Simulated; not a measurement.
# Filling a jellium sphere with rs = 4.2 bohr: electrons 14 to 17

Aim: add electrons one at a time to a jellium sphere with rs = 4.2 bohr, try the lowest free levels for each, keep the configuration of least energy, and see where shells close. The background charge grows with the count, so each cluster is neutral; its cation and anion are computed too.

Method: non-relativistic spin-polarised Kohn-Sham, LDA (Slater exchange, Perdew-Wang correlation), spherically averaged shells; computed with a radial solver, version 2.

## (1) The system

| Quantity | Value |
| --- | --- |
| well | a jellium sphere with rs = 4.2 bohr |
| functional | LDA (Slater exchange, Perdew-Wang correlation) |
| levels | named by radial order: 1s, 1p, 1d, 2s, 1f and so on |
| units | hartree and bohr; summary energies in eV |
| configuration carried in | 1s2 1p6 1d(up 5, down 0) (N = 13, energy -0.859276) |

Each count now gets its runs.

## (2) 14 electrons

Trying: add 1d down. Settings:

```ini
kind = jellium
xc = PW
rs = 4.2  # bohr
electrons = 14
background = 14  # e
configuration = 1s2 1p6 1d(up 5, down 1)
```

On the command line:

```
python run_model.py task.json out
```

task.json names the series; the program runs every candidate in turn, and a move starts from the lowest state found so far. In the records, mag is the spin moment and err the last SCF error.

Main fields of the result record, rounded:

```text
{
  "status": "converged",
  "energy_total [hartree]": -0.924993238,
  "energy_kinetic [hartree]": 0.8407707,
  "energy_external [hartree]": -22.8825,
  "energy_hartree [hartree]": 11.2934,
  "energy_xc [hartree]": -1.794228,
  "energy_background [hartree]": 11.61757,
  "orbitals [level, occupation, hartree, mean radius in bohr]": [
    ["1s up", 1, -0.176086, 6.40949],
    ["1p up", 3, -0.144582, 7.61026],
    ["1d up", 5, -0.105066, 8.53529],
    ["1s down", 1, -0.16587, 6.15663],
    ["1p down", 3, -0.13178, 7.57041],
    ["1d down", 1, -0.0918845, 8.62261]
  ],
  "r2_mean [bohr^2]": 66.50397,
  "mag [bohr magneton]": 4,
  "err": 1.4e-10,
  "spill_out [electrons]": 2.146344
}
```

Trying: add 2s up. Changed: configuration = 1s2 1p6 1d(up 5, down 0) 2s(up 1, down 0).

Result:

```text
{
  "status": "converged",
  "energy_total [hartree]": -0.921615251,
  "energy_kinetic [hartree]": 0.8409082,
  "energy_external [hartree]": -22.85673,
  "energy_hartree [hartree]": 11.26892,
  "energy_xc [hartree]": -1.792284,
  "energy_background [hartree]": 11.61757,
  "orbitals [level, occupation, hartree, mean radius in bohr]": [
    ["1s up", 1, -0.178941, 6.52724],
    ["1p up", 3, -0.148588, 7.6691],
    ["1d up", 5, -0.109675, 8.55003],
    ["2s up", 1, -0.0889928, 7.317],
    ["1s down", 1, -0.159858, 6.55888],
    ["1p down", 3, -0.129773, 7.70376]
  ],
  "r2_mean [bohr^2]": 66.92488,
  "mag [bohr magneton]": 6,
  "err": 1.4e-09,
  "spill_out [electrons]": 2.273657
}
```

Trying: add 2s down. Changed: configuration = 1s2 1p6 1d(up 5, down 0) 2s(up 0, down 1).

Result:

```text
{
  "status": "converged",
  "energy_total [hartree]": -0.913479065,
  "energy_kinetic [hartree]": 0.8417626,
  "energy_external [hartree]": -22.84976,
  "energy_hartree [hartree]": 11.26177,
  "energy_xc [hartree]": -1.784823,
  "energy_background [hartree]": 11.61757,
  "orbitals [level, occupation, hartree, mean radius in bohr]": [
    ["1s up", 1, -0.175172, 6.77721],
    ["1p up", 3, -0.147149, 7.71724],
    ["1d up", 5, -0.108728, 8.54469],
    ["1s down", 1, -0.166212, 6.22946],
    ["1p down", 3, -0.132911, 7.63191],
    ["2s down", 1, -0.0815324, 7.56949]
  ],
  "r2_mean [bohr^2]": 67.03275,
  "mag [bohr magneton]": 4,
  "err": 1.8e-10,
  "spill_out [electrons]": 2.275504
}
```

Trying: move 1d down to 2s up: the same state as a run above.

Trying: move 1d down to 2s down: the same state as a run above.

Trying: move 1d up to 1d down. Changed: configuration = 1s2 1p6 1d(up 4, down 2).

Result:

```text
{
  "status": "converged",
  "energy_total [hartree]": -0.915159991,
  "energy_kinetic [hartree]": 0.8384395,
  "energy_external [hartree]": -22.87432,
  "energy_hartree [hartree]": 11.28563,
  "energy_xc [hartree]": -1.782477,
  "energy_background [hartree]": 11.61757,
  "orbitals [level, occupation, hartree, mean radius in bohr]": [
    ["1s up", 1, -0.174372, 6.34929],
    ["1p up", 3, -0.142266, 7.59703],
    ["1d up", 4, -0.102616, 8.5487],
    ["1s down", 1, -0.169283, 6.2262],
    ["1p down", 3, -0.13592, 7.579],
    ["1d down", 2, -0.0960982, 8.59282]
  ],
  "r2_mean [bohr^2]": 66.61795,
  "mag [bohr magneton]": 2,
  "err": 1.1e-10,
  "spill_out [electrons]": 2.161961
}
```

The cation, at the same background. Changed: electrons = 13, configuration = 1s2 1p6 1d(up 5, down 0).

Result:

```text
{
  "status": "converged",
  "energy_total [hartree]": -0.790859188,
  "energy_kinetic [hartree]": 0.8094071,
  "energy_external [hartree]": -21.58155,
  "energy_hartree [hartree]": 10.05412,
  "energy_xc [hartree]": -1.690415,
  "energy_background [hartree]": 11.61757,
  "orbitals [level, occupation, hartree, mean radius in bohr]": [
    ["1s up", 1, -0.268306, 6.36097],
    ["1p up", 3, -0.236346, 7.45498],
    ["1d up", 5, -0.195165, 8.28822],
    ["1s down", 1, -0.254307, 6.03901],
    ["1p down", 3, -0.218865, 7.39105]
  ],
  "r2_mean [bohr^2]": 62.20701,
  "mag [bohr magneton]": 5,
  "err": 1.2e-09,
  "spill_out [electrons]": 1.563573
}
```

The anion, at the same background. Changed: electrons = 15, configuration = 1s2 1p6 1d(up 5, down 2).

Result:

```text
{
  "status": "converged",
  "energy_total [hartree]": -0.976067462,
  "energy_kinetic [hartree]": 0.8611806,
  "energy_external [hartree]": -24.10731,
  "energy_hartree [hartree]": 12.54452,
  "energy_xc [hartree]": -1.892032,
  "energy_background [hartree]": 11.61757,
  "orbitals [level, occupation, hartree, mean radius in bohr]": [
    ["1s up", 1, -0.0893156, 6.43523],
    ["1p up", 3, -0.0580613, 7.76155],
    ["1d up", 5, -0.0201013, 8.82568],
    ["1s down", 1, -0.0823067, 6.24838],
    ["1p down", 3, -0.0492312, 7.74206],
    ["1d down", 2, -0.0111373, 8.92646]
  ],
  "r2_mean [bohr^2]": 71.42131,
  "mag [bohr magneton]": 3,
  "err": 1.1e-09,
  "spill_out [electrons]": 2.862649
}
```

| candidate | configuration | above the lowest (eV) |
| --- | --- | --- |
| add 1d down | 1s2 1p6 1d(up 5, down 1) | lowest |
| add 2s up | 1s2 1p6 1d(up 5, down 0) 2s(up 1, down 0) | 0.0919 |
| add 2s down | 1s2 1p6 1d(up 5, down 0) 2s(up 0, down 1) | 0.313 |
| move 1d down to 2s up | 1s2 1p6 1d(up 5, down 0) 2s(up 1, down 0) | 0.0919 |
| move 1d down to 2s down | 1s2 1p6 1d(up 5, down 0) 2s(up 0, down 1) | 0.313 |
| move 1d up to 1d down | 1s2 1p6 1d(up 4, down 2) | 0.268 |

The series goes on from 1s2 1p6 1d(up 5, down 1).

## (3) Electron number 15

Trying: add 1d down. Settings:

```ini
kind = jellium
xc = PW
rs = 4.2  # bohr
electrons = 15
background = 15  # e
configuration = 1s2 1p6 1d(up 5, down 2)
```

Main fields of the result record, rounded:

```text
{
  "status": "converged",
  "energy_total [hartree]": -0.996762966,
  "energy_kinetic [hartree]": 0.893795,
  "energy_external [hartree]": -25.69215,
  "energy_hartree [hartree]": 12.68938,
  "energy_xc [hartree]": -1.921074,
  "energy_background [hartree]": 13.03329,
  "orbitals [level, occupation, hartree, mean radius in bohr]": [
    ["1s up", 1, -0.176008, 6.46668],
    ["1p up", 3, -0.145064, 7.72624],
    ["1d up", 5, -0.106726, 8.66375],
    ["1s down", 1, -0.168788, 6.27973],
    ["1p down", 3, -0.136023, 7.69986],
    ["1d down", 2, -0.0974443, 8.72684]
  ],
  "r2_mean [bohr^2]": 69.32981,
  "mag [bohr magneton]": 3,
  "err": 1.9e-10,
  "spill_out [electrons]": 2.240027
}
```

Trying: add 2s up. Changed: configuration = 1s2 1p6 1d(up 5, down 1) 2s(up 1, down 0).

Result:

```text
{
  "status": "converged",
  "energy_total [hartree]": -0.991063231,
  "energy_kinetic [hartree]": 0.8950735,
  "energy_external [hartree]": -25.66674,
  "energy_hartree [hartree]": 12.66366,
  "energy_xc [hartree]": -1.916347,
  "energy_background [hartree]": 13.03329,
  "orbitals [level, occupation, hartree, mean radius in bohr]": [
    ["1s up", 1, -0.178717, 6.59219],
    ["1p up", 3, -0.148957, 7.78572],
    ["1d up", 5, -0.111202, 8.6762],
    ["2s up", 1, -0.0922621, 7.32832],
    ["1s down", 1, -0.163132, 6.70364],
    ["1p down", 3, -0.134349, 7.83563],
    ["1d down", 1, -0.09707, 8.7698]
  ],
  "r2_mean [bohr^2]": 69.70265,
  "mag [bohr magneton]": 5,
  "err": 1.5e-10,
  "spill_out [electrons]": 2.358851
}
```

Trying: add 2s down. Changed: configuration = 1s2 1p6 1d(up 5, down 1) 2s(up 0, down 1).

Result:

```text
{
  "status": "converged",
  "energy_total [hartree]": -0.984994349,
  "energy_kinetic [hartree]": 0.8958295,
  "energy_external [hartree]": -25.66172,
  "energy_hartree [hartree]": 12.65853,
  "energy_xc [hartree]": -1.910921,
  "energy_background [hartree]": 13.03329,
  "orbitals [level, occupation, hartree, mean radius in bohr]": [
    ["1s up", 1, -0.174645, 6.86993],
    ["1p up", 3, -0.147357, 7.8414],
    ["1d up", 5, -0.110144, 8.67469],
    ["1s down", 1, -0.16907, 6.35949],
    ["1p down", 3, -0.137117, 7.75969],
    ["1d down", 1, -0.0991227, 8.76483],
    ["2s down", 1, -0.0866242, 7.51973]
  ],
  "r2_mean [bohr^2]": 69.77208,
  "mag [bohr magneton]": 3,
  "err": 2.7e-10,
  "spill_out [electrons]": 2.360225
}
```

Trying: move 1d down to 2s up: the same state as a run above.

Trying: move 1d down to 2s down: the same state as a run above.

Trying: move 1d up to 1d down. Changed: configuration = 1s2 1p6 1d(up 4, down 3).

Result:

```text
{
  "status": "converged",
  "energy_total [hartree]": -0.990595857,
  "energy_kinetic [hartree]": 0.8924146,
  "energy_external [hartree]": -25.68721,
  "energy_hartree [hartree]": 12.68467,
  "energy_xc [hartree]": -1.913761,
  "energy_background [hartree]": 13.03329,
  "orbitals [level, occupation, hartree, mean radius in bohr]": [
    ["1s up", 1, -0.174083, 6.40678],
    ["1p up", 3, -0.142564, 7.71553],
    ["1d up", 4, -0.104124, 8.67967],
    ["1s down", 1, -0.171682, 6.3455],
    ["1p down", 3, -0.139567, 7.7073],
    ["1d down", 3, -0.101051, 8.70083]
  ],
  "r2_mean [bohr^2]": 69.39246,
  "mag [bohr magneton]": 1,
  "err": 1.9e-09,
  "spill_out [electrons]": 2.249266
}
```

The cation, at the same background. Changed: electrons = 14, configuration = 1s2 1p6 1d(up 5, down 1).

Result:

```text
{
  "status": "converged",
  "energy_total [hartree]": -0.857437779,
  "energy_kinetic [hartree]": 0.8645468,
  "energy_external [hartree]": -24.3249,
  "energy_hartree [hartree]": 11.38302,
  "energy_xc [hartree]": -1.813397,
  "energy_background [hartree]": 13.03329,
  "orbitals [level, occupation, hartree, mean radius in bohr]": [
    ["1s up", 1, -0.266477, 6.4263],
    ["1p up", 3, -0.235157, 7.57826],
    ["1d up", 5, -0.195306, 8.42809],
    ["1s down", 1, -0.256004, 6.1747],
    ["1p down", 3, -0.222105, 7.53341],
    ["1d down", 1, -0.18179, 8.49044]
  ],
  "r2_mean [bohr^2]": 65.21485,
  "mag [bohr magneton]": 4,
  "err": 1.5e-09,
  "spill_out [electrons]": 1.664262
}
```

The anion, at the same background. Changed: electrons = 16, configuration = 1s2 1p6 1d(up 5, down 3).

Result:

```text
{
  "status": "converged",
  "energy_total [hartree]": -1.05368487,
  "energy_kinetic [hartree]": 0.9129346,
  "energy_external [hartree]": -26.98514,
  "energy_hartree [hartree]": 14.00781,
  "energy_xc [hartree]": -2.022587,
  "energy_background [hartree]": 13.03329,
  "orbitals [level, occupation, hartree, mean radius in bohr]": [
    ["1s up", 1, -0.0905447, 6.48615],
    ["1p up", 3, -0.0597969, 7.87062],
    ["1d up", 5, -0.0228788, 8.93784],
    ["1s down", 1, -0.0861061, 6.36227],
    ["1p down", 3, -0.0542035, 7.85906],
    ["1d down", 3, -0.0172069, 8.99971]
  ],
  "r2_mean [bohr^2]": 73.99935,
  "mag [bohr magneton]": 2,
  "err": 3e-10,
  "spill_out [electrons]": 2.942935
}
```

| candidate | configuration | above the lowest (eV) |
| --- | --- | --- |
| add 1d down | 1s2 1p6 1d(up 5, down 2) | lowest |
| add 2s up | 1s2 1p6 1d(up 5, down 1) 2s(up 1, down 0) | 0.155 |
| add 2s down | 1s2 1p6 1d(up 5, down 1) 2s(up 0, down 1) | 0.320 |
| move 1d down to 2s up | 1s2 1p6 1d(up 5, down 1) 2s(up 1, down 0) | 0.155 |
| move 1d down to 2s down | 1s2 1p6 1d(up 5, down 1) 2s(up 0, down 1) | 0.320 |
| move 1d up to 1d down | 1s2 1p6 1d(up 4, down 3) | 0.168 |

The series goes on from 1s2 1p6 1d(up 5, down 2).

(Part 1 of 2 ends here.)
